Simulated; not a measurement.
# In3Se: properties of a relaxed candidate, part 2 of 4

Aim: for this structure of In3Se, compute bands, density of states and charges, tighten the relaxation, test it by its phonons and see how the gap depends on the functional.

DFT PBE, scalar-relativistic, plane waves, PAW.

**5. Tight relaxation for the response runs, on the response runs' mesh and smearing**

File input.yaml:

```yaml
crystal:
  lattice:
    - [4.0159310837, 0.0, 0.0]
    - [-2.0079655419, 3.4778983383, 0.0]
    - [0.0, 0.0, 8.2266367979]
  atoms:
    - { symbol: In, position: [0.0, 0.0, 0.5] }
    - { symbol: In, position: [0.3333333333, 0.6666666667, 0.222308766] }
    - { symbol: In, position: [0.6666666667, 0.3333333333, 0.777691234] }
    - { symbol: Se, position: [0.0, 0.0, 0.0] }
basis:
  ecutwfc: 420
kpoints:
  mp_grid: { grid: [12, 12, 6] }
hamiltonian:
  xc: pbe
scf:
  occupations: { method: fermi_dirac, width: 0.15 }
output:
  forces: true
  stress: true
  eigenvalues: true
relax:
  adjacent_minimum: "off"
  f_tol: 0.001
  max_steps: 60
  cell: { stress_tol: 0.01 }
```

On the command line:

```
$ dft run input.yaml --threads 1 --pin off --max-ram 2560MiB --backend cpu --events-out ev --progress --plain --runs-dir out
```

The program printed:

```text
Warning: RAYON_NUM_THREADS=1 ignored (pool sized by the plan → 1); use --threads N
band count auto-derived: 34 (N_el = 55.0; filled up to band 28; 33 by the electrons, moments and atoms)
Engine: dft, x86_64-unknown-linux-gnu
Pseudopotentials: kind: paw
Pseudopotential: In, paw, valence charge 13, recommended cutoff 420 eV (normal), In.paw
Pseudopotential: Se, paw, valence charge 16, recommended cutoff 420 eV (normal), Se.paw
Functional definition: PBE
  parameter kappa = 0.804
  parameter beta = 0.06672455060314922
  exchange = pbe_x(kappa = kappa, mu = beta*pi^2/3)
  correlation = pbe_c(beta = beta)
Crystal: 4 atoms, lattice volume = 114.901 Å³
Basis set: ecut = 420 eV, 2259 PW (Γ), exchange–correlation on 54×54×120 points (8 copies of the dense FFT grid, shifted against one another)
Bands: 34, of which v1, the nominal top of the filled ones, is band 28 counted from 1 (27 counted from 0)
Symmetry: 12 space group operations
Space group: P-3m1 (ITA 164), of the structure as read, at distance tolerance 4.9e-5 Å
k-points: 100 of 864
Non-local potential: In, projectors of the file, l = 0: 2, l = 1: 2, l = 2: 2, l = 3: 2
Non-local potential: Se, projectors of the file, l = 0: 2, l = 1: 2, l = 2: 3, l = 3: 1
PAW form: soft (Blöchl's): semilocal exchange-correlation on the pseudo side does not see the compensation charge
PAW one-centre angular grid: In, 590 points (default); XC on 64 Gauss nodes
PAW one-centre angular grid: Se, 590 points (default); XC on 64 Gauss nodes
Initial density: superposition of atomic densities (neutral atoms: chi_scale 0, normalization atom), corrected by the library's trained network
Initial wavefunctions: pseudopotential atomic-orbital guess
Functional: x = pbe(κ = 0.804, μ = 0.2195149727645171), c = pbe(β = 0.06672455060314922)
SCF iter   1: F=—  HF=-22263.374609 eV  |F-HF|=—  |Δ(HF+E_count)|=         —  Δρ=1.84e-3  dr2=5.56e-3  ethr=1.77e-3  ⟨swp⟩=6.4  Hψ=13619  notcnv=0
preconditioner: auto → Kerker (q_TF=auto, 2.413 Å⁻¹)  [metal: Δε(μ)=0.059 eV  Ē_g=14.384 eV  σ=0.150 eV  W_gap=0.10  n_scr=36 (ndim 8)  ℏωp=23.2 eV  f_vac=0.001  D(μ)=1.81/eV (n_scr^D=4)]
SCF iter   2: F=—  HF=-22263.371070 eV  |F-HF|=—  |Δ(HF+E_count)|=   3.54e-3  Δρ=1.03e-3  dr2=2.01e-3  ethr=1.01e-5  ⟨swp⟩=2.0  Hψ=5806  notcnv=0
SCF iter   3: F=—  HF=-22263.370948 eV  |F-HF|=—  |Δ(HF+E_count)|=   1.22e-4  Δρ=5.01e-4  dr2=3.57e-4  ethr=3.66e-6  ⟨swp⟩=2.5  Hψ=5653  notcnv=0
SCF iter   4: F=—  HF=-22263.370898 eV  |F-HF|=—  |Δ(HF+E_count)|=   5.02e-5  Δρ=2.26e-4  dr2=1.01e-4  ethr=6.48e-7  ⟨swp⟩=2.9  Hψ=6132  notcnv=0
SCF iter   5: F=—  HF=-22263.370895 eV  |F-HF|=—  |Δ(HF+E_count)|=   2.65e-6  Δρ=6.95e-5  dr2=2.65e-5  ethr=1.84e-7  ⟨swp⟩=2.0  Hψ=6142  notcnv=0
SCF iter   6: F=—  HF=-22263.370900 eV  |F-HF|=—  |Δ(HF+E_count)|=   5.04e-6  Δρ=6.54e-5  dr2=6.93e-6  ethr=4.82e-8  ⟨swp⟩=2.0  Hψ=6132  notcnv=0
SCF iter   7: F=—  HF=-22263.370899 eV  |F-HF|=—  |Δ(HF+E_count)|=   1.62e-6  Δρ=1.27e-5  dr2=7.70e-7  ethr=1.26e-8  ⟨swp⟩=2.0  Hψ=5639  notcnv=0
SCF iter   8: F=-22263.370899 eV  HF=-22263.370899 eV  |F-HF|=4.42e-8  |Δ(HF+E_count)|=   7.72e-8  Δρ=5.98e-6  dr2=6.48e-8  ethr=1.82e-10  ⟨swp⟩=3.4  Hψ=13059  notcnv=0
SCF 1 converged in 8 iterations: F = -22263.370899 eV  dr2 = 6.48e-8
relax step   1: F+E_penalty+E_count = -22263.37089862 eV  Δ(F+E_penalty+E_count) = +0.000e0 eV  max|allowed force component| = 5.855e-3 eV/Å  Δτ_max = 0.0000 Å  P = +0.006 GPa  Ω = 114.901 Å³  (8 SCF iters, dr2 threshold 1.00e-7 eV, accepted)
Crystal: 4 atoms, lattice volume = 114.842 Å³
Basis set: ecut = 420 eV, 2247 PW (Γ), exchange–correlation on 54×54×120 points (8 copies of the dense FFT grid, shifted against one another)
Initial density: handed on by an earlier stage of this run
Initial wavefunctions: those handed on with the density
iter 1 solved again at ethr=7.47e-8 eV; its pass at ethr=3.10e-3 eV (dr2=4.11e-5 eV) is discarded
SCF iter   1: F=—  HF=-22263.371233 eV  |F-HF|=—  |Δ(HF+E_count)|=         —  Δρ=7.48e-5  dr2=1.34e-5  ethr=7.47e-8  ⟨swp⟩=3.1  Hψ=17950  notcnv=0
preconditioner: auto → Kerker (q_TF=auto, 2.413 Å⁻¹)  [metal: Δε(μ)=0.048 eV  Ē_g=14.382 eV  σ=0.150 eV  W_gap=0.08  n_scr=36 (ndim 8)  ℏωp=23.2 eV  f_vac=0.000  D(μ)=1.81/eV (n_scr^D=4)]
SCF iter   2: F=—  HF=-22263.371240 eV  |F-HF|=—  |Δ(HF+E_count)|=   6.45e-6  Δρ=4.67e-5  dr2=7.07e-6  ethr=2.43e-8  ⟨swp⟩=1.0  Hψ=3400  notcnv=0
SCF iter   3: F=—  HF=-22263.371239 eV  |F-HF|=—  |Δ(HF+E_count)|=   5.59e-7  Δρ=1.11e-5  dr2=8.12e-7  ethr=1.28e-8  ⟨swp⟩=1.6  Hψ=3644  notcnv=0
SCF iter   4: F=—  HF=-22263.371239 eV  |F-HF|=—  |Δ(HF+E_count)|=   1.66e-7  Δρ=8.25e-6  dr2=1.59e-7  ethr=1.48e-9  ⟨swp⟩=2.0  Hψ=5889  notcnv=0
SCF iter   5: F=-22263.371239 eV  HF=-22263.371239 eV  |F-HF|=5.89e-9  |Δ(HF+E_count)|=   1.00e-8  Δρ=3.33e-6  dr2=2.91e-8  ethr=9.10e-11  ⟨swp⟩=5.1  Hψ=13906  notcnv=0
SCF 2 converged in 5 iterations: F = -22263.371239 eV  dr2 = 2.91e-8
relax step   2: F+E_penalty+E_count = -22263.37123886 eV  Δ(F+E_penalty+E_count) = -3.402e-4 eV  max|allowed force component| = 9.896e-3 eV/Å  Δτ_max = 0.0010 Å  P = -0.001 GPa  Ω = 114.842 Å³  energy of the carried Pulay correction = +1.211e-5 eV  (5 SCF iters, dr2 threshold 5.01e-8 eV, accepted)
Crystal: 4 atoms, lattice volume = 114.907 Å³
Basis set: ecut = 420 eV, 2271 PW (Γ), exchange–correlation on 54×54×120 points (8 copies of the dense FFT grid, shifted against one another)
iter 1 solved again at ethr=1.84e-6 eV; its pass at ethr=3.10e-3 eV (dr2=1.01e-3 eV) is discarded
SCF iter   1: F=—  HF=-22263.371224 eV  |F-HF|=—  |Δ(HF+E_count)|=         —  Δρ=6.58e-4  dr2=1.04e-3  ethr=1.84e-6  ⟨swp⟩=2.2  Hψ=17902  notcnv=0
preconditioner: auto → Kerker (q_TF=auto, 2.413 Å⁻¹)  [metal: Δε(μ)=0.006 eV  Ē_g=14.381 eV  σ=0.150 eV  W_gap=0.01  n_scr=36 (ndim 8)  ℏωp=23.2 eV  f_vac=0.000  D(μ)=1.82/eV (n_scr^D=4)]
SCF iter   2: F=—  HF=-22263.371086 eV  |F-HF|=—  |Δ(HF+E_count)|=   1.38e-4  Δρ=3.24e-4  dr2=3.85e-4  ethr=1.84e-6  ⟨swp⟩=1.0  Hψ=3400  notcnv=0
SCF iter   3: F=—  HF=-22263.371030 eV  |F-HF|=—  |Δ(HF+E_count)|=   5.61e-5  Δρ=7.68e-5  dr2=4.87e-5  ethr=7.00e-7  ⟨swp⟩=1.7  Hψ=4040  notcnv=0
SCF iter   4: F=—  HF=-22263.371029 eV  |F-HF|=—  |Δ(HF+E_count)|=   5.67e-7  Δρ=3.78e-5  dr2=5.57e-6  ethr=8.85e-8  ⟨swp⟩=2.0  Hψ=5854  notcnv=0
SCF iter   5: F=—  HF=-22263.371026 eV  |F-HF|=—  |Δ(HF+E_count)|=   2.72e-6  Δρ=1.98e-5  dr2=1.38e-6  ethr=1.01e-8  ⟨swp⟩=2.0  Hψ=6151  notcnv=0
SCF iter   6: F=—  HF=-22263.371026 eV  |F-HF|=—  |Δ(HF+E_count)|=   6.02e-8  Δρ=7.78e-6  dr2=2.10e-7  ethr=2.50e-9  ⟨swp⟩=1.9  Hψ=3561  notcnv=0
SCF iter   7: F=-22263.371026 eV  HF=-22263.371026 eV  |F-HF|=2.39e-9  |Δ(HF+E_count)|=   6.74e-9  Δρ=2.11e-6  dr2=1.03e-8  ethr=2.61e-11  ⟨swp⟩=3.1  Hψ=15692  notcnv=0
SCF 3 converged in 7 iterations: F = -22263.371026 eV  dr2 = 1.03e-8
relax step   3: F+E_penalty+E_count = -22263.37102633 eV  Δ(F+E_penalty+E_count) = +2.125e-4 eV  max|allowed force component| = 4.723e-2 eV/Å  Δτ_max = 0.0152 Å  P = +0.064 GPa  Ω = 114.907 Å³  energy of the carried Pulay correction = -1.064e-6 eV  (7 SCF iters, dr2 threshold 1.44e-8 eV, rejected (line search))
Crystal: 4 atoms, lattice volume = 114.835 Å³
iter 1 solved again at ethr=9.69e-7 eV; its pass at ethr=3.10e-3 eV (dr2=5.33e-4 eV) is discarded
SCF iter   1: F=—  HF=-22263.371556 eV  |F-HF|=—  |Δ(HF+E_count)|=         —  Δρ=5.05e-4  dr2=5.34e-4  ethr=9.69e-7  ⟨swp⟩=2.3  Hψ=16482  notcnv=0
preconditioner: auto → Kerker (q_TF=auto, 2.413 Å⁻¹)  [metal: Δε(μ)=0.035 eV  Ē_g=14.378 eV  σ=0.150 eV  W_gap=0.06  n_scr=36 (ndim 8)  ℏωp=23.2 eV  f_vac=0.000  D(μ)=1.82/eV (n_scr^D=4)]
SCF iter   2: F=—  HF=-22263.371478 eV  |F-HF|=—  |Δ(HF+E_count)|=   7.74e-5  Δρ=2.36e-4  dr2=1.76e-4  ethr=9.69e-7  ⟨swp⟩=1.0  Hψ=3426  notcnv=0
SCF iter   3: F=—  HF=-22263.371449 eV  |F-HF|=—  |Δ(HF+E_count)|=   2.89e-5  Δρ=6.80e-5  dr2=2.90e-5  ethr=3.19e-7  ⟨swp⟩=1.2  Hψ=3419  notcnv=0
SCF iter   4: F=—  HF=-22263.371449 eV  |F-HF|=—  |Δ(HF+E_count)|=   2.39e-7  Δρ=2.90e-5  dr2=3.30e-6  ethr=5.27e-8  ⟨swp⟩=2.0  Hψ=6091  notcnv=0
SCF iter   5: F=—  HF=-22263.371448 eV  |F-HF|=—  |Δ(HF+E_count)|=   9.43e-7  Δρ=1.83e-5  dr2=7.40e-7  ethr=6.00e-9  ⟨swp⟩=2.0  Hψ=6152  notcnv=0
SCF iter   6: F=—  HF=-22263.371448 eV  |F-HF|=—  |Δ(HF+E_count)|=   5.45e-8  Δρ=5.69e-6  dr2=1.10e-7  ethr=1.35e-9  ⟨swp⟩=3.0  Hψ=6473  notcnv=0
SCF iter   7: F=—  HF=-22263.371448 eV  |F-HF|=—  |Δ(HF+E_count)|=  7.79e-10  Δρ=1.64e-6  dr2=9.21e-9  ethr=2.01e-10  ⟨swp⟩=2.0  Hψ=6133  notcnv=0
SCF iter   8: F=—  HF=-22263.371448 eV  |F-HF|=—  |Δ(HF+E_count)|=   1.17e-9  Δρ=6.15e-7  dr2=7.83e-10  ethr=1.68e-11  ⟨swp⟩=2.7  Hψ=6133  notcnv=0
SCF iter   9: F=—  HF=-22263.371448 eV  |F-HF|=—  |Δ(HF+E_count)|=  3.67e-10  Δρ=1.84e-7  dr2=1.03e-10  ethr=1.42e-12  ⟨swp⟩=2.8  Hψ=6030  notcnv=0
SCF iter  10: F=—  HF=-22263.371448 eV  |F-HF|=—  |Δ(HF+E_count)|=  2.91e-11  Δρ=7.47e-8  dr2=1.14e-11  ethr=1.00e-12  ⟨swp⟩=1.0  Hψ=3401  notcnv=0
SCF iter  11: F=-22263.371448 eV  HF=-22263.371448 eV  |F-HF|=0.00e0  |Δ(HF+E_count)|=    0.00e0  Δρ=2.44e-8  dr2=1.34e-12  ethr=1.00e-12  ⟨swp⟩=4.0  Hψ=13457  notcnv=0
SCF 4 converged in 11 iterations: F = -22263.371448 eV  dr2 = 1.34e-12
relax step   4: F+E_penalty+E_count = -22263.37144814 eV  Δ(F+E_penalty+E_count) = -2.093e-4 eV  max|allowed force component| = 2.360e-3 eV/Å  Δτ_max = 0.0035 Å  P = +0.002 GPa  Ω = 114.835 Å³  energy of the carried Pulay correction = +1.360e-5 eV  (11 SCF iters, accepted)
Crystal: 4 atoms, lattice volume = 114.827 Å³
iter 1 solved again at ethr=4.92e-8 eV; its pass at ethr=3.10e-3 eV (dr2=2.71e-5 eV) is discarded
SCF iter   1: F=—  HF=-22263.371475 eV  |F-HF|=—  |Δ(HF+E_count)|=         —  Δρ=7.54e-5  dr2=1.94e-5  ethr=4.92e-8  ⟨swp⟩=3.5  Hψ=18695  notcnv=0
preconditioner: auto → Kerker (q_TF=auto, 2.413 Å⁻¹)  [metal: Δε(μ)=0.007 eV  Ē_g=14.380 eV  σ=0.150 eV  W_gap=0.01  n_scr=36 (ndim 8)  ℏωp=23.2 eV  f_vac=0.000  D(μ)=1.82/eV (n_scr^D=4)]
SCF iter   2: F=—  HF=-22263.371481 eV  |F-HF|=—  |Δ(HF+E_count)|=   6.15e-6  Δρ=4.08e-5  dr2=8.47e-6  ethr=3.52e-8  ⟨swp⟩=1.0  Hψ=3400  notcnv=0
SCF iter   3: F=—  HF=-22263.371477 eV  |F-HF|=—  |Δ(HF+E_count)|=   4.39e-6  Δρ=1.08e-5  dr2=1.14e-6  ethr=1.54e-8  ⟨swp⟩=1.4  Hψ=3452  notcnv=0
SCF iter   4: F=—  HF=-22263.371479 eV  |F-HF|=—  |Δ(HF+E_count)|=   1.78e-6  Δρ=6.56e-6  dr2=1.44e-7  ethr=2.07e-9  ⟨swp⟩=2.0  Hψ=5883  notcnv=0
SCF iter   5: F=—  HF=-22263.371479 eV  |F-HF|=—  |Δ(HF+E_count)|=   4.01e-8  Δρ=3.35e-6  dr2=3.18e-8  ethr=2.62e-10  ⟨swp⟩=2.0  Hψ=6146  notcnv=0
SCF iter   6: F=—  HF=-22263.371479 eV  |F-HF|=—  |Δ(HF+E_count)|=   2.27e-9  Δρ=1.21e-6  dr2=3.78e-9  ethr=5.79e-11  ⟨swp⟩=2.0  Hψ=3721  notcnv=0
SCF iter   7: F=-22263.371479 eV  HF=-22263.371479 eV  |F-HF|=1.09e-10  |Δ(HF+E_count)|=   1.04e-9  Δρ=3.32e-7  dr2=2.19e-10  ethr=4.23e-12  ⟨swp⟩=4.0  Hψ=10126  notcnv=0
SCF 5 converged in 7 iterations: F = -22263.371479 eV  dr2 = 2.19e-10
relax step   5: F+E_penalty+E_count = -22263.37147879 eV  Δ(F+E_penalty+E_count) = -3.066e-5 eV  max|allowed force component| = 1.929e-4 eV/Å  Δτ_max = 0.0016 Å  P = +0.001 GPa  Ω = 114.827 Å³  energy of the carried Pulay correction = +1.537e-5 eV  (7 SCF iters, dr2 threshold 2.33e-9 eV, accepted)
Initial wavefunctions: pseudopotential atomic-orbital guess (no wavefunctions were taken with the density)
iter 1 solved again at ethr=3.23e-7 eV; its pass at ethr=3.10e-3 eV (dr2=1.78e-4 eV) is discarded
SCF iter   1: F=—  HF=-22263.371334 eV  |F-HF|=—  |Δ(HF+E_count)|=         —  Δρ=9.40e-5  dr2=2.26e-7  ethr=3.23e-7  ⟨swp⟩=2.4  Hψ=20752  notcnv=0
SCF iter   2: F=—  HF=-22263.371433 eV  |F-HF|=—  |Δ(HF+E_count)|=   9.92e-5  Δρ=4.76e-5  dr2=5.88e-8  ethr=4.11e-10  ⟨swp⟩=2.5  Hψ=6151  notcnv=0
SCF iter   3: F=—  HF=-22263.371466 eV  |F-HF|=—  |Δ(HF+E_count)|=   3.28e-5  Δρ=1.32e-6  dr2=1.01e-9  ethr=1.07e-10  ⟨swp⟩=2.4  Hψ=5592  notcnv=0
SCF iter   4: F=—  HF=-22263.371466 eV  |F-HF|=—  |Δ(HF+E_count)|=   4.52e-9  Δρ=3.75e-7  dr2=1.14e-10  ethr=1.84e-12  ⟨swp⟩=2.0  Hψ=5062  notcnv=0
SCF iter   5: F=—  HF=-22263.371466 eV  |F-HF|=—  |Δ(HF+E_count)|=  1.09e-11  Δρ=8.03e-8  dr2=1.24e-11  ethr=1.00e-12  ⟨swp⟩=2.0  Hψ=5377  notcnv=0
SCF iter   6: F=—  HF=-22263.371466 eV  |F-HF|=—  |Δ(HF+E_count)|=  7.28e-12  Δρ=6.33e-8  dr2=8.04e-12  ethr=1.00e-12  ⟨swp⟩=5.3  Hψ=14846  notcnv=0
SCF iter   7: F=—  HF=-22263.371466 eV  |F-HF|=—  |Δ(HF+E_count)|=    0.00e0  Δρ=2.77e-8  dr2=2.00e-12  ethr=1.00e-12  ⟨swp⟩=1.0  Hψ=3400  notcnv=0
SCF iter   8: F=-22263.371466 eV  HF=-22263.371466 eV  |F-HF|=3.64e-12  |Δ(HF+E_count)|=  7.28e-12  Δρ=4.69e-9  dr2=9.57e-14  ethr=1.00e-12  ⟨swp⟩=4.8  Hψ=11990  notcnv=0
SCF 6 converged in 8 iterations: F = -22263.371466 eV  dr2 = 9.57e-14
relax step   6: F+E_penalty+E_count = -22263.37146621 eV  Δ(F+E_penalty+E_count) = +1.259e-5 eV  max|allowed force component| = 1.905e-4 eV/Å  Δτ_max = 0.0000 Å  P = +0.001 GPa  Ω = 114.827 Å³  stress off target by 9.04e-4 GPa  SCF on the basis re-selected at this cell (its energy is not comparable with the rows above)  (8 SCF iters)
basis re-selected at this cell: Δ(F+E_penalty+E_count) = +1.259e-5 eV, ΔP = -0.000 GPa vs the last step (what re-selecting the basis moved, of the pressure what is left beyond the Pulay correction that the steps carried, after the strain that the cell walked since its last selection, with what the two solves' SCF thresholds leave and, on support functions, any second-order correction that the steps lacked; it is no measure of the basis error at this ecutwfc). This SCF's stress stands 9.04e-4 GPa from its target on what of the cell is left free (relax.cell.stress_tol is 1.00e-2 GPa) and its largest allowed force component is 1.91e-4 eV/Å (relax.f_tol is 1.00e-3 eV/Å): within both
SCF converged after 8 iterations
Free energy (F): -22263.371466 eV
Harris-Foulkes:  -22263.371466 eV  (|F-HF|=3.64e-12)
Internal energy: -22263.238346 eV  (E = F + TS)
E sigma→0 (E₀):  -22263.304906 eV
Entropy (-TS):   -0.133120 eV (-33.280 meV/atom)
Fermi energy:    8.541704 eV
--- Per-component energies (eV) ---
  E_band       = -518.989626
  E_kinetic    = 839.514198
  E_local      = -6242.638765  (includes V_loc(G=0)·N_el)
  E_nonlocal   = 503.071227
  E_hartree    = 2727.166949
  E_xc         = -751.034993
  E_vxc        = -396.371793  (∫ρ·V_xc dr)
  E_paw        = -14367.084168  (= ΣΔE_a)
  E_vpaw       = -676.897866  (= ΣTr[D̂ρ^β])
  E_aug_tail   = -0.000519  (compensation charges beyond the density's cutoff)
  E_ewald      = -4972.232274
  E_smearing   = -0.133120  (= −TS)
  E_closure    = 0.000000  (closes the sum)
  Σ components = -22263.371466   (vs F -22263.371466, Δ=0.00e0)
--- Forces (eV/Å), atoms counted from 1 ---
  atom   1  In    -0.00000000    -0.00000000     0.00000000
  atom   2  In     0.00000000     0.00000000    -0.00019052
  atom   3  In    -0.00000000    -0.00000000     0.00019052
  atom   4  Se     0.00000000     0.00000000     0.00000000
  max |Σ_I F_I| component: 1.85e-17 eV/Å
--- Stress (GPa, compression-positive) ---
        0.000904      -0.000000       0.000000
       -0.000000       0.000904       0.000000
        0.000000       0.000000       0.000838
  P = ⅓ Tr σ = 0.0009 GPa (0.009 kbar)
--- Band table (eV; the first three rows and the last of 100) ---
  k-point 0: bands = ["-39.3653", "-39.3558", "-39.3558", "-39.3232", "-39.3232", "-6.2052", "-6.2052", "-6.1286", "-6.1123", "-6.1123", "-6.0673", "-6.0673", "-6.0383", "-6.0174", "-6.0174", "-5.9661", "-5.9661", "-5.9642", "-5.8527", "-5.8527", "-5.1267", "0.9241", "1.4735", "6.4564", "6.7584", "6.9849", "6.9849", "11.9083", "12.2889", "12.5747", "12.5747", "12.8763", "12.8763", "14.9911"]
  k-point 1: bands = ["-39.3653", "-39.3558", "-39.3558", "-39.3232", "-39.3232", "-6.2037", "-6.2037", "-6.1284", "-6.1148", "-6.1148", "-6.0642", "-6.0642", "-6.0407", "-6.0197", "-6.0197", "-5.9675", "-5.9675", "-5.9607", "-5.8510", "-5.8510", "-5.1273", "0.6788", "1.8765", "5.5202", "6.9859", "6.9859", "7.6770", "11.2732", "12.4089", "12.4089", "13.0051", "13.1154", "13.1154", "14.7998"]
  k-point 2: bands = ["-39.3653", "-39.3558", "-39.3558", "-39.3232", "-39.3232", "-6.2007", "-6.2007", "-6.1279", "-6.1191", "-6.1191", "-6.0594", "-6.0594", "-6.0451", "-6.0235", "-6.0235", "-5.9706", "-5.9706", "-5.9542", "-5.8477", "-5.8477", "-5.1286", "0.4295", "2.5907", "4.4889", "6.9878", "6.9878", "8.6494", "10.5168", "12.2406", "12.2406", "13.5054", "13.5054", "14.0009", "14.3934"]
  k-point 99: bands = ["-39.3651", "-39.3559", "-39.3559", "-39.3230", "-39.3230", "-6.2833", "-6.1785", "-6.1785", "-6.1188", "-6.0773", "-6.0773", "-6.0558", "-6.0366", "-6.0197", "-6.0197", "-5.9639", "-5.9639", "-5.9128", "-5.8937", "-5.8937", "-4.0082", "3.1889", "3.1889", "3.8046", "5.5402", "5.5402", "5.9587", "8.0977", "9.3938", "9.3938", "9.9048", "9.9048", "14.5378", "14.5733"]
--- Relaxed structure (5 steps of the walk, 4 accepted, 1 SCFs on fresh bases) ---
  F+E_penalty+E_count = -22263.37146621 eV   max|allowed force component| = 1.905e-4 eV/Å   (the final SCF, on the basis selected at the relaxed cell)
  cell:  # Å, volume = 114.8265 Å³
    - [4.000495090655494, 2.8756452704752757e-11, -4.158615439626396e-19]
    - [-2.000247545352651, 3.4645303762082102, 4.158615439591951e-19]
    - [-8.518925771187228e-19, 4.918404087038306e-19, 8.284838064574645]
  atoms:
    - { symbol: In, position: [-1.925929944387236e-34, 0.0, 0.5] }
    - { symbol: In, position: [0.33333333333333337, 0.6666666666666669, 0.2215708548799858] }
    - { symbol: In, position: [0.6666666666666667, 0.33333333333333337, 0.7784291451200142] }
    - { symbol: Se, position: [-1.8968554050218451e-34, -9.950421293692466e-36, -9.884374980206988e-21] }
```

Wall time 2.7 min (1 thread of AMD EPYC 7R43 (Zen 3), shared host); peak memory 0.63 GiB.

The steps of the relaxation:

| step | E - E(step 1) (eV/cell) | largest force component (eV/Å) | pressure (GPa) | volume (Å³) |
| --- | --- | --- | --- | --- |
| 1 | 0.0000 | 0.0059 | 0.01 | 114.90 |
| 2 | -0.0003 | 0.0099 | 0.00 | 114.84 |
| 3 | -0.0001 | 0.0472 | 0.06 | 114.91 |
| 4 | -0.0005 | 0.0024 | 0.00 | 114.84 |
| 5 | -0.0006 | 0.0002 | 0.00 | 114.83 |
| 6 | -0.0006 | 0.0002 | 0.00 | 114.83 |

Step 1 is the start. Step 6 repeats the geometry before it on a plane-wave basis chosen anew for that cell, so its energy need not be comparable with the rows above. Step 3 was tried and not accepted.

|  | before | after | change |
| --- | --- | --- | --- |
| a (Å) | 4.016 | 4.000 | -0.4 % |
| b (Å) | 4.016 | 4.000 | -0.4 % |
| c (Å) | 8.227 | 8.285 | +0.7 % |
| volume (Å³/atom) | 28.73 | 28.71 | -0.1 % |
| shortest distance (Å) | 2.953 | 2.950 | -0.1 % |
| space group (0.01 Å) | P-3m1 | P-3m1 | same |

The run keeps the 12 symmetry operations of the start, so it could not have lowered the symmetry.

(Part 2 of 4 ends here.)
